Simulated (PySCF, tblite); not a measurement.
# C6H5O2P: geometry, infrared bands and NMR shifts

What infrared bands and NMR shifts should C6H5O2P (`C=Cc1pcoc1C=O`) show?

Computed with tblite 0.8.0 and PySCF 2.14.0, with density-fitted response routines of our own, on a single molecule in the gas phase. Atoms count from 0, in the outputs and in this text.

## (1) The molecule as given

14 atoms, charge 0, multiplicity 1; geometry from: force field or distance geometry start.

Bonds of the start (Å): C0–C1 1.34, C1–C2 1.45, C2–P3 1.86, P3–C4 1.81, C4–O5 1.36, O5–C6 1.37, C6–C7 1.45, C7–O8 1.23, C6–C2 1.41, C0–H9 1.08, C0–H10 1.10, C1–H11 1.08, C4–H12 1.08, C7–H13 1.10.

## (2) Geometry optimisation with GFN2-xTB

What the job is given:

```
{"job": {"kind": "relax", "xc": "GFN2-xTB", "basis": "xTB"}, "charge": 0, "multiplicity": 1}
C     -2.387800    -1.117200     0.396900
C     -1.468800    -0.173100     0.160800
C     -0.035300    -0.365500     0.054400
P      0.780400    -2.032600     0.193700
C      2.296200    -1.081800    -0.080500
O      2.179900     0.261900    -0.267700
C      0.873900     0.680100    -0.192600
C      0.689200     2.104200    -0.365000
O     -0.383100     2.698400    -0.343000
H     -2.170700    -2.167700     0.526600
H     -3.446600    -0.835900     0.464000
H     -1.844900     0.836400     0.067900
H      3.297800    -1.471500    -0.125800
H      1.619300     2.663700    -0.546900
```

Run with:

```bash
$ OMP_NUM_THREADS=1 python probes_run.py task.json out
```

The driver reads the jobs from task.json and runs them one after another.

**Question.** This job is followed by: GFN2-xTB harmonic vibrations, gas phase; GIAO PBE0/pcSseg-1 NMR shielding, non-relativistic, gas phase. Predict these results of the whole session: strongest single infrared mode (GFN2-xTB); zero-point energy (GFN2-xTB); 13C shifts against TMS (PBE0/pcSseg-1); 1H shifts against TMS (PBE0/pcSseg-1); 31P shifts against H3PO4 (PBE0/pcSseg-1); 17O shifts against H2O (PBE0/pcSseg-1).

The runs gave:

```
                                 quantity                                         value
strongest single infrared mode (GFN2-xTB)                         1726 cm⁻¹, 461 km/mol
             zero-point energy (GFN2-xTB)                                 58.5 kcal/mol
   13C shifts against TMS (PBE0/pcSseg-1)  194.2, 184.7, 164.6, 158.2, 138.2, 131.6 ppm
    1H shifts against TMS (PBE0/pcSseg-1)             10.27, 8.93, 8.70, 6.89, 6.01 ppm
 31P shifts against H3PO4 (PBE0/pcSseg-1)                                     140.3 ppm
   17O shifts against H2O (PBE0/pcSseg-1)                              646.9, 357.1 ppm
```

What this shows: The optimisation took 37 steps and gained 0.361 eV; among the close pairs (by a distance rule), P3–C4 changed most, from 1.810 to 1.714 Å. No mode is imaginary among the 36: a minimum at this level. The strongest single mode, at 1726 cm⁻¹, moves mainly C7 and O8. GFN2-xTB is a fitted tight-binding method: band positions and strengths are rough. Its intensities can rank the bands wrongly. The most deshielded hydrogen is H13 (hydrogen on an aldehyde carbonyl carbon), at 10.27 ppm: the C=O anisotropy and electron withdrawal place aldehyde protons far downfield. At PBE0/pcSseg-1: The largest span, 1355 ppm, is at O8, where the paramagnetic term is -714 ppm. NICS(1)zz of -22 ppm above the planar ring from C2 marks a diatropic (aromatic) ring current.

Time and hardware: one of the runs behind this, the PBE0/pcSseg-1 NMR shielding run (14 atoms in its input), took 2.1 min of wall time on one thread (processor not recorded).
